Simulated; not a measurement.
# PaTe (CsCl type): response to moved atoms and strain

Aim: move atoms of PaTe (CsCl type) or strain its cell, and read the forces, the stress and the rise in energy. The start comes from a prototype table, not from a measured structure.

Computed with an electronic-structure code (DFT PBEsol, scalar-relativistic, plane waves, PAW, unless a step's input says otherwise).

## 1. Starting point

The structure is cubic, space group Pm-3m (No. 221). The conventional cell has a = 3.673 Å, b = 3.673 Å, c = 3.673 Å, α = 90.00°, β = 90.00°, γ = 90.00°. Pa (site symmetry m-3m) has 8 Te at 3.18 Å as nearest neighbours. Te (site symmetry m-3m) is surrounded by 8 Pa at 3.18 Å.

As a file:

```cif
data_structure
_symmetry_space_group_name_H-M 'Pm-3m'
_symmetry_Int_Tables_number 221
_cell_length_a 3.6726
_cell_length_b 3.6726
_cell_length_c 3.6726
_cell_angle_alpha 90.000
_cell_angle_beta 90.000
_cell_angle_gamma 90.000
_cell_volume 49.53
loop_
_atom_site_label
_atom_site_type_symbol
_atom_site_symmetry_multiplicity
_atom_site_Wyckoff_symbol
_atom_site_fract_x
_atom_site_fract_y
_atom_site_fract_z
_atom_site_occupancy
Pa1 Pa 1 a 0.00000 0.00000 0.00000 1
Te1 Te 1 b 0.50000 0.50000 0.50000 1
```

This cell comes from an earlier session at PBEsol: 24.767 Å³/atom at 0.00 GPa, on a 8×8×8 mesh.

The changes: atom 2 (Te) moved 0.02 Å along x; strain e1 = +0.03, atoms carried along.

## 2. Atom 2 (Te) moved 0.02 Å along x

The input, input.yaml:

```yaml
crystal:
  lattice:
    - [3.6725634819, 0.0, 0.0]
    - [0.0, 3.6725634819, 0.0]
    - [0.0, 0.0, 3.6725634819]
  atoms:
    - { symbol: Pa, position: [0.0, 0.0, 0.0], spin: 0.05 }
    - { symbol: Te, position: [0.5054457874, 0.5, 0.5] }
basis:
  ecutwfc: 420
  ecutrho_ratio: 4
kpoints:
  mp_grid: { grid: [8, 8, 8] }
hamiltonian:
  xc: pbesol
scf:
  occupations: { method: gaussian, width: 0.05 }
  lower_state_search: "off"
output:
  forces: true
  stress: true
  eigenvalues: true
  populations: true
  write_density: true
  write_potential: true
  elf: true
  volumetric_format: npy
magnetization:
  spin_polarized: true
checkpoint:
  read: start.run
  write: ck
  compress: false
  write_wavefunctions: false
  write_every: 100000
```

start.run holds the converged state of the cell before the atoms were moved.

The run is started by

```bash
> dft run input.yaml --threads 4 --pin off --max-ram 4096MiB --backend cpu --events-out ev --progress --plain --runs-dir out
```

The program printed, shortened:

```text
Warning: checkpoint.read: the run can stay near the saved state's solution: 1 site(s) moved relative to the saved geometry (max |Δs| = 5.446e-3 fractional); the SCF starts from the saved state under `checkpoint.density_extrapolation: transplant`, in force with no word given. A run without [...]
Warning: RAYON_NUM_THREADS=4 ignored (pool sized by the plan → 4); use --threads N
Pa: projections on atomic orbitals take those of the free atom [Xe 4f14 5d10] 5f2 6s2 6p6 6d1 7s2, of charge +0.00 (hamiltonian.pseudopotentials.projection_atoms); the dataset's partial waves leave at most 6.5e-5 of an orbital's norm unspanned inside its sphere
band count auto-derived: 24 (N_el = 29.0; filled up to band 15; 19 by the electrons, moments and atoms)
[...]
Pseudopotentials: kind: paw
Pseudopotential: Pa, paw, valence charge 13, recommended cutoff 420 eV (normal), Pa.paw
Pseudopotential: Te, paw, valence charge 16, recommended cutoff 420 eV (normal), Te.paw
Functional definition: PBEsol
[...]
Crystal: 2 atoms, lattice volume = 49.535 Å³
Basis set: ecut = 420 eV, 949 PW (Γ), exchange–correlation on 50×50×50 points (8 copies of the dense FFT grid, shifted against one another)
Bands: 24, of which v1, the nominal top of the filled ones, is band 15 counted from 1 (14 counted from 0)
Symmetry: 8 space group operations
Space group: P4mm (ITA 99), of the structure as read, at distance tolerance 3.7e-5 Å
Magnetic group: BNS 99.163 (UNI 823), of the structure as read, at distance tolerance 3.7e-5 Å
k-points: 75 of 512 (time reversal used)
[...]
Starting moments: Σ|m| = 0.05 μB on 1 of 2 sites; this step starts from the density that it was given
[...]
SCF iter   5: F=-20369.725669 eV  HF=-20369.725669 eV  |F-HF|=9.19e-9  |Δ(HF+E_count)|=   2.35e-9  Δρ=2.60e-6 (↑2.60e-6 ↓2.58e-6)  dr2=1.29e-8  dr2_m=2.10e-13  M=-0.000 μB ∫|m|=0.000 μB  ethr=3.45e-10  ⟨swp⟩=9.3  Hψ=21922  notcnv=0
WARN: the starting moments were not kept: the SCF closed with an absolute magnetisation of 1.1e-6 μB, where they sum to 0.05 μB in size (1 site). That is at most 0.1 of that sum. Measured as dr2_m measures the in/out step, that magnetisation stands 2.9e-13 eV from none, at or under the [...]
SCF converged after 5 iterations
Magnetization: -0.0000 μB (14.5000 up, 14.5000 down)
Absolute magnetization: 0.0000 μB (∫|ρ↑−ρ↓|, with the PAW one-centre terms)
Spin contamination: 0.0000 ħ² per cell (⟨S²⟩ above its minimum at these occupations)
Per-site moments (μB) at R_I (Å): [(-7.934074103332134e-7, 1.3072241907259186), (7.520803407552944e-8, 1.3072241907259186)]
Free energy (F): -20369.725669 eV
[...]
E sigma→0 (E₀):  -20369.724149 eV
Entropy (-TS):   -0.003040 eV (-1.520 meV/atom)
Fermi energy:    17.504087 eV
[...]
--- Forces (eV/Å), atoms counted from 1 ---
  atom   1  Pa     0.11555507    -0.00000000     0.00000000
  atom   2  Te    -0.11554967     0.00000000     0.00000000
[...]
--- Stress (GPa, compression-positive) ---
        0.011314      -0.000000       0.000000
       -0.000000       0.016154       0.000000
        0.000000       0.000000       0.016154
  P = ⅓ Tr σ = 0.0145 GPa (0.145 kbar)
--- Band table (eV; the first three rows and the last of 150) ---
  k-point 0 ↑: bands = ["-24.7767", "-19.9712", "-19.9712", "-19.9712", "-19.9678", "-19.9677", "-0.9899", "-0.9899", "-0.9899", "3.9252", "15.2438", "15.2599", "15.5740", "15.5740", "15.5911", "17.8503", "17.8503", "17.8505", "18.2297", "19.5622", "19.5622", "19.5622", "20.2020", "21.1924"]
[...]
--- Löwdin populations: 2 sites ---
  site symbol       q [e]    m [muB]
     0     Pa     13.6522    -0.0000
     1     Te     15.2832     0.0000
  spilling = 0.002231 (of n_electrons = 29.000000)
```

Wall time 6.2 s (4 threads of Arm Neoverse V2, shared host); peak memory 0.49 GiB.

Read off: volume 24.767 Å³/atom, pressure 0.01 GPa, a metal on this mesh, no moment left.

Forces on the atoms, as numbers:

```
atom  x (eV/Å)  y (eV/Å)  z (eV/Å)
 Pa1     0.116     0.000     0.000
 Te2    -0.116     0.000     0.000
```

Density in the ac plane at y = 0.000 (fractional), which holds Pa.

Ten even steps from ' ' (0.13 e/Å³) to '@' (2.20 e/Å³):
```
@@@@@@%%%%##++--..              ..--++##%%%%@@@@
@@@@%%%%##**==::..              ..::==**##%%%%@@
%%%%%%##**==::..                  ..::==**##%%%%
####**++==::..                      ..::==++**##
++++==--::..                          ..::--==++
::::::....                              ....::::
......                                      ....
                                                
                                                
                                                
                                                
                                                
......                                      ....
::::::....                              ....::::
++++==--::..                          ..::--==++
####**++==::..                      ..::==++**##
%%%%%%##**==::..                  ..::==**##%%%%
@@@@%%%%##**==::..              ..::==**##%%%%@@
@@@@@@%%%%##++--..              ..--++##%%%%@@@@
@@@@@@@@%%##++--..              ..--++##%%@@@@@@
```
Columns run along a and rows up along c, over one cell in 24 and 20 even steps from the bottom left corner. Atoms in the plane (fractional): Pa at (0.00, 0.00).

ELF in the same plane.

Ten even steps from ' ' (0.01) to '@' (0.78):
```
    ::++%%@@@@%%**======++======**%%@@@@%%++::  
::::==##%%@@%%##++==--======--==++##%%@@%%##==::
####%%%%%%%%##++--------------::--++**%%%%%%%%##
@@@@@@%%%%**==--::::::::--::::::::--==**%%%%@@@@
@@@@@@##**==::......::::::::::......::==**##@@@@
%%%%##++==::..........::::::..........::==++##%%
**++++==::::..........::::::::........::::==++++
++====--::::........::::::::::........::::--====
++====----::::::::::::::::::::::::::::::----====
++++====--::::::::::::::::::::::::::::----====++
++====----::::::::::::::::::::::::::::::----====
++====--::::........::::::::::........::::--====
**++++==::::..........::::::::........::::==++++
%%%%##++==::..........::::::..........::==++##%%
@@@@@@##**==::......::::::::::......::==**##@@@@
@@@@@@%%%%**==--::::::::--::::::::--==**%%%%@@@@
####%%%%%%%%##++--------------::--++**%%%%%%%%##
::::==##%%@@%%##++==--======--==++##%%@@%%##==::
    ::++%%@@@@%%**======++======**%%@@@@%%++::  
    ..==%%@@@@%%**++==++++++==++**%%@@@@%%==..  
```
Columns run along a and rows up along c, over one cell in 24 and 20 even steps from the bottom left corner. Atoms in the plane (fractional): Pa at (0.00, 0.00).

Both are smooth PAW fields of the valence electrons: close to the nuclei they are not physical.

Maxima of ELF outside the ion cores: 0.61 beside Te, off the lines to its neighbours, 1.2 Å from Te.

ELF in the plane through atom 1 (Pa) and two of its nearest Te neighbours, 7.2 Å on a side, that atom in the middle and its first bond to the right.

Ten even steps from ' ' (0.01 ) to '@' (0.77 ):
```
::--%%@@%%##%%%%++::::++##**==----++**##**::--##@@
::==@@##::  ::%%%%--::**##++..    ..++##**::--%%%%
::==@@##..  --%%%%==::**##++..    ..++##**::--%%%%
..::**@@%%##@@@@##----**##**==----==**##++::::++%%
....::++##%%%%##==----==**####******##++--....::==
------::::::--==++++==--::--++****++--::::------::
########++==--======++++====::::::::::--++########
**++++**####++----**@@@@@@@@##==....==******++++**
::  ..--**##++::--%%@@++--++%%##--::**##++--    ::
      ..++##**::==@@##      ##@@==::**##++..      
::    --**##++::--##%%++--++@@%%--::**##**--    ::
**++++******--....==##@@@@@@@@**----++####**++++**
########++--::::::::::====++++======--==**########
::------::::--++****==--::--==++++==--::::::------
==::....--++##****######**==----++##%%%%##++::....
%%++::::++##**==----++**##++::--##@@@@##%%@@**::::
%%%%--::**##++..    ..++##**::==%%%%--  ..##@@==::
%%%%--::**##++..    ..++##**::--%%%%::  ::##@@==::
@@##----**##**==----==**##++::::++%%%%##%%@@%%--::
```
Atoms in the plane (Å from the middle): Te (1.0, 3.0), Te (3.2, 0.0), Te (-3.2, 0.0), Te (-1.1, -3.0), Pa (-2.1, 3.0), Pa (0.0, 0.0), Pa (2.1, -3.0).

## 3. Strain e1 = +0.03, atoms carried along

The input, input.yaml:

```yaml
crystal:
  lattice:
    - [3.7827403864, 0.0, 0.0]
    - [0.0, 3.6725634819, 0.0]
    - [0.0, 0.0, 3.6725634819]
  atoms:
    - { symbol: Pa, position: [0.0, 0.0, 0.0], spin: 0.05 }
    - { symbol: Te, position: [0.5, 0.5, 0.5] }
basis:
  ecutwfc: 420
  ecutrho_ratio: 4
kpoints:
  mp_grid: { grid: [8, 8, 8] }
hamiltonian:
  xc: pbesol
scf:
  occupations: { method: gaussian, width: 0.05 }
output:
  forces: true
  stress: true
  eigenvalues: true
  populations: true
magnetization:
  spin_polarized: true
```

The run is started by

```bash
> dft run input.yaml --threads 4 --pin off --max-ram 4096MiB --backend cpu --events-out ev --progress --plain --runs-dir out
```

The program printed, shortened:

```text
Warning: where an SCF of this run starts from atoms to list the orders of its open shells, Pa (site 0, from 0) starts with 1.24 μB on its 5f shell, in the place of the 0.05 μB that the deck gives it: an open f shell starts with all that it can hold by Hund's first rule. To start from [...]
Warning: RAYON_NUM_THREADS=4 ignored (pool sized by the plan → 4); use --threads N
Pa: projections on atomic orbitals take those of the free atom [Xe 4f14 5d10] 5f2 6s2 6p6 6d1 7s2, of charge +0.00 (hamiltonian.pseudopotentials.projection_atoms); the dataset's partial waves leave at most 6.5e-5 of an orbital's norm unspanned inside its sphere
band count auto-derived: 24 (N_el = 29.0; filled up to band 15; 19 by the electrons, moments and atoms)
[...]
[... 4 set-up lines as earlier in the session ...]
[...]
Crystal: 2 atoms, lattice volume = 51.021 Å³
Basis set: ecut = 420 eV, 989 PW (Γ), exchange–correlation on 54×50×50 points (8 copies of the dense FFT grid, shifted against one another)
[...]
WARN: the starting moments were not kept: the SCF closed with an absolute magnetisation of 7.5e-6 μB, where they sum to 0.05 μB in size (1 site). That is at most 0.1 of that sum. Measured as dr2_m measures the in/out step, that magnetisation stands 1.2e-11 eV from none, at or under the [...]
Magnetization: 0.0000 μB (14.5000 up, 14.5000 down)
Absolute magnetization: 0.0000 μB (∫|ρ↑−ρ↓|, with the PAW one-centre terms)
Spin contamination: 0.0000 ħ² per cell (⟨S²⟩ above its minimum at these occupations)
Per-site moments (μB) at R_I (Å): [(5.3138386462854125e-6, 1.3252195662433963), (-4.6612657630787024e-7, 1.3252195662433963)]
Free energy (F): -20369.701055 eV
[...]
E sigma→0 (E₀):  -20369.699304 eV
Entropy (-TS):   -0.003503 eV (-1.751 meV/atom)
Fermi energy:    16.930667 eV
[...]
--- Forces (eV/Å), atoms counted from 1 ---
  atom   1  Pa     0.00000000     0.00000000    -0.00000000
  atom   2  Te    -0.00000000     0.00000000    -0.00000000
[...]
--- Stress (GPa, compression-positive) ---
       -5.347182       0.000000       0.000000
        0.000000      -1.828007      -0.000000
        0.000000      -0.000000      -1.828007
  P = ⅓ Tr σ = -3.0011 GPa (-30.011 kbar)
--- Band table (eV; the first three rows and the last of 150) ---
  k-point 0 ↑: bands = ["-25.3992", "-20.5222", "-20.5222", "-20.5184", "-20.5177", "-20.5174", "-1.7055", "-1.5661", "-1.5661", "3.4927", "14.7488", "14.7902", "14.8314", "15.0941", "15.0941", "17.2063", "17.2792", "17.2792", "17.6058", "18.7740", "18.8936", "18.8936", "19.3243", "20.4050"]
[...]
--- Löwdin populations: 2 sites ---
  site symbol       q [e]    m [muB]
     0     Pa     13.6009     0.0000
     1     Te     15.3359    -0.0000
  spilling = 0.002181 (of n_electrons = 29.000000)
```

It took 6 s on 4 threads of Arm Neoverse V2, shared host; peak memory 0.5 GiB.

This gives: volume 25.510 Å³/atom, pressure -3.00 GPa, a metal on this mesh, no moment left.

## 4. The distortions side by side

| change | change of free energy (meV/atom) | largest force (eV/Å) | largest change of stress (GPa) |
| --- | --- | --- | --- |
| atom 2 (Te) moved 0.02 Å along x | 0.58 | 0.116 | 0.02 |
| strain e1 = +0.03, atoms carried along | 12.88 | 0.000 | 5.35 |

Moving atom 2 by 0.02 Å meets a restoring force of 0.116 eV/Å along the move, a force constant of about 5.8 eV/Å². The strain e1 = +0.03 changes that stress component by -5.35 GPa (compression positive), a ratio of 178 GPa; that is a secant over a finite strain with the atoms carried along, not the elastic constant. Not one of these changes lowers the energy. No spin–orbit coupling, a notable omission for heavy elements. The starting moments of this run died out; other starts can end magnetic.
